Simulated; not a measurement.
# CBr2ClF: harmonic frequencies at the relaxed geometry in Python

At which frequencies does CBr2ClF vibrate? A script is to give harmonic frequencies at the relaxed geometry; the system is CBr2ClF.

Program: an electronic-structure code, driven from Python. Level of theory: r2SCAN/def2-SVP. These are calculated values, not measurements.

## 1. The system

Bond lengths: F1–C2 1.427 Å, C2–Cl3 1.778 Å, C2–Br4 1.908 Å, C2–Br5 1.948 Å. Angles: F1–C2–Cl3 109.7°, F1–C2–Br4 107.3°, F1–C2–Br5 109.3°, Cl3–C2–Br4 110.1°, Cl3–C2–Br5 109.4°, Br4–C2–Br5 110.9°.

The script holds or builds the structure itself.

## 2. The script

Contents of freq_cbr2clf.py:

```python
"""Harmonic frequencies of CBr2ClF at its relaxed geometry."""

import warnings

import dft
from ase import Atoms
from ase.thermochemistry import IdealGasThermo
import numpy as np

warnings.simplefilter("ignore", dft.DeckWarning)

atoms = Atoms(["F", "C", "Cl", "Br", "Br"], positions=[
    (1.2865, -0.7644, 0.2575),
    (0.0656, -0.0613, 0.0299),
    (-0.9777, -0.1942, 1.4635),
    (-0.7821, -0.8688, -1.4772),
    (0.4576, 1.815, -0.3152),
])
cbr2clf = dft.Crystal.molecule_from_ase(atoms)

setup = cbr2clf.calculation()
setup = setup.basis(gaussian="def2-SVP").functional("r2scan")
symbols = [site.symbol for site in cbr2clf.cartesian_sites]
start = np.array([site.position_ang for site in cbr2clf.cartesian_sites], dtype=float)
def progress(event):
    if event["event"] == "relax_step":
        row = event["data"]
        print(f"step {row['step']:3d}  E = {row['lagrangian_ev']:.6f} eV  max force {row['allowed_force_max_ev_ang']:.4f} eV/A")


summary = setup.relax(force_tolerance=0.003).session().plan().execute(on_event=progress).report
end = np.array(summary["positions_ang"])

print("final positions (A) and the move of each atom")
for symbol, xyz, old in zip(symbols, end, start):
    print(f"{symbol:2s} {xyz[0]:10.5f} {xyz[1]:10.5f} {xyz[2]:10.5f}   {np.linalg.norm(xyz - old):7.4f}")

# same settings at the minimum
minimum = dft.Crystal.molecule()
for symbol, xyz in zip(symbols, end):
    minimum = minimum.atom(symbol, xyz.tolist())
vibrating = minimum.calculation()
vibrating = vibrating.basis(gaussian="def2-SVP")
vibrating = vibrating.functional("r2scan")
vibrating = vibrating.phonons(temperatures=(298.15, 498.15, 100))
vib = vibrating.run(threads=1).report["vibrations"]
sums = vib["harmonic_sums"]
modes = [m["omega_inv_cm"] for m in sums["modes_at_gamma"] if m["rigid_motion"] == "no"]
print("frequencies (1/cm):", " ".join(f"{w:.0f}" for w in modes))
print("imaginary modes:", sum(w < 0 for w in modes), " zero-point energy:", round(sums["zero_point_energy_ev"], 4), "eV")
# rigid rotor and ideal gas, symmetry number taken as one
gas = IdealGasThermo(vib_energies=[w / 8065.544 for w in modes if w > 0], geometry="linear" if len(modes) == 3 * len(symbols) - 5 else "nonlinear",
                     atoms=Atoms(symbols, positions=end), symmetrynumber=1, spin=0.0)
print(f"H(298 K) - E = {gas.get_enthalpy(298.15, verbose=False):.4f} eV")
print(f"S(298 K, 1 bar) = {96485.33 * gas.get_entropy(298.15, 1e5, verbose=False):.1f} J/(mol K) with symmetry number 1")
```

## 3. What the engine is handed

The package turns the script's settings into the engine's input (first run):

```yaml
crystal:
  periodic: [false, false, false]
  atoms:
    - { symbol: F, position_ang: [1.2865, -0.7644, 0.2575] }
    - { symbol: C, position_ang: [0.0656, -0.0613, 0.0299] }
    - { symbol: Cl, position_ang: [-0.9777, -0.1942, 1.4635] }
    - { symbol: Br, position_ang: [-0.7821, -0.8688, -1.4772] }
    - { symbol: Br, position_ang: [0.4576, 1.815, -0.3152] }
basis:
  gaussian:
    orbitals: def2-SVP
hamiltonian:
  xc: r2scan
relax:
  f_tol: 0.003
```

## 4. Running it

On the command line:

```sh
$ python freq_cbr2clf.py
```

The log of the run:

```text
step   1  E = -156341.611625 eV  max force 2.2158 eV/A
step   2  E = -156341.711079 eV  max force 1.6369 eV/A
step   3  E = -156341.761656 eV  max force 0.5991 eV/A
step   4  E = -156341.773113 eV  max force 0.0436 eV/A
step   5  E = -156341.773195 eV  max force 0.0054 eV/A
step   6  E = -156341.773197 eV  max force 0.0007 eV/A
final positions (A) and the move of each atom
F     1.22258   -0.70981    0.26605    0.0845
C     0.07875   -0.07008    0.04333    0.0207
Cl   -0.95205   -0.21460    1.47525    0.0348
Br   -0.78702   -0.88617   -1.50774    0.0355
Br    0.48764    1.80697   -0.31839    0.0313
frequencies (1/cm): 161 196 266 307 343 466 719 778 1133
imaginary modes: 0  zero-point energy: 0.2709 eV
H(298 K) - E = 0.4525 eV
S(298 K, 1 bar) = 343.4 J/(mol K) with symmetry number 1
```

Run time: 3 min. Hardware: 1 thread of Arm Neoverse V2, shared host; peak memory 0.3 GiB.

## 5. What changed from run to run

The engine's inputs for the other runs:

Run 2, against run 1:

```diff
@@ -4,5 +4,5 @@
-    - { symbol: F, position_ang: [1.2865, -0.7644, 0.2575] }
-    - { symbol: C, position_ang: [0.0656, -0.0613, 0.0299] }
-    - { symbol: Cl, position_ang: [-0.9777, -0.1942, 1.4635] }
-    - { symbol: Br, position_ang: [-0.7821, -0.8688, -1.4772] }
-    - { symbol: Br, position_ang: [0.4576, 1.815, -0.3152] }
+    - { symbol: F, position_ang: [1.2225788871349885, -0.7098128197675425, 0.26605329742033534] }
+    - { symbol: C, position_ang: [0.07875041347165555, -0.07008361440105608, 0.043326734797279796] }
+    - { symbol: Cl, position_ang: [-0.9520488520815188, -0.2145996815440474, 1.475250668869782] }
+    - { symbol: Br, position_ang: [-0.7870165293050374, -0.8861708945693166, -1.5077357882894669] }
+    - { symbol: Br, position_ang: [0.48763608077991183, 1.8069670102819626, -0.31839491279793053] }
@@ -14,2 +14,5 @@
-relax:
-  f_tol: 0.003
+phonons:
+  temperatures:
+    t_min: 298.15
+    t_max: 498.15
+    t_step: 100.0
```

Lines on the test bed's own set-up are left out of the output.

## 6. Run by run

The 2 runs, in the order started:

```csv
run,kind of run,energy from run 1 (eV),SCF cycles in all,CPU time (s)
1,relaxation,0.0000,68,54
2,phonons,0.0000,204,130
```

## 7. How the relaxation of run 1 went

Step by step:

| step | E - E(step 1) (eV) | largest force component (eV/Å) |
| --- | --- | --- |
| 1 | 0.0000 | 2.2158 |
| 2 | -0.0995 | 1.6369 |
| 3 | -0.1500 | 0.5991 |
| 4 | -0.1615 | 0.0436 |
| 5 | -0.1616 | 0.0054 |
| 6 | -0.1616 | 0.0007 |

Step 1 is the start.

Before: Bond lengths: F1–C2 1.427 Å, C2–Cl3 1.778 Å, C2–Br4 1.908 Å, C2–Br5 1.948 Å. Angles: F1–C2–Cl3 109.7°, F1–C2–Br4 107.3°, F1–C2–Br5 109.3°, Cl3–C2–Br4 110.1°, Cl3–C2–Br5 109.4°, Br4–C2–Br5 110.9°.

After: Bond lengths: F1–C2 1.329 Å, C2–Cl3 1.770 Å, C2–Br4 1.955 Å, C2–Br5 1.955 Å. Angles: F1–C2–Cl3 109.0°, F1–C2–Br4 108.2°, F1–C2–Br5 108.2°, Cl3–C2–Br4 110.5°, Cl3–C2–Br5 110.5°, Br4–C2–Br5 110.3°.

## 8. Harmonic frequencies

Frequencies (cm⁻¹; negative: imaginary): 161, 196, 266, 307, 343, 466, 719, 778, 1133.

## 9. Summary of results

```
                             quantity        value
                        runs compared            2
     moves of the relaxation of run 1            5
               energy gained in run 1     0.162 eV
last largest force component of run 1  0.0007 eV/Å
                    highest frequency    1133 cm⁻¹
                      imaginary modes            0
                    zero-point energy     0.271 eV
```

In words: Run 1: After 5 moves the largest shift is 0.084 Å, of atom 1 (F). All frequencies are real, so the geometry is a minimum. The values are harmonic; measured fundamentals also hold anharmonic shifts, mostly downward for stretches. The frequencies are harmonic and unscaled, in a modest basis. The entropy takes a symmetry number of 1; a symmetric molecule's is lower by R ln(sigma).
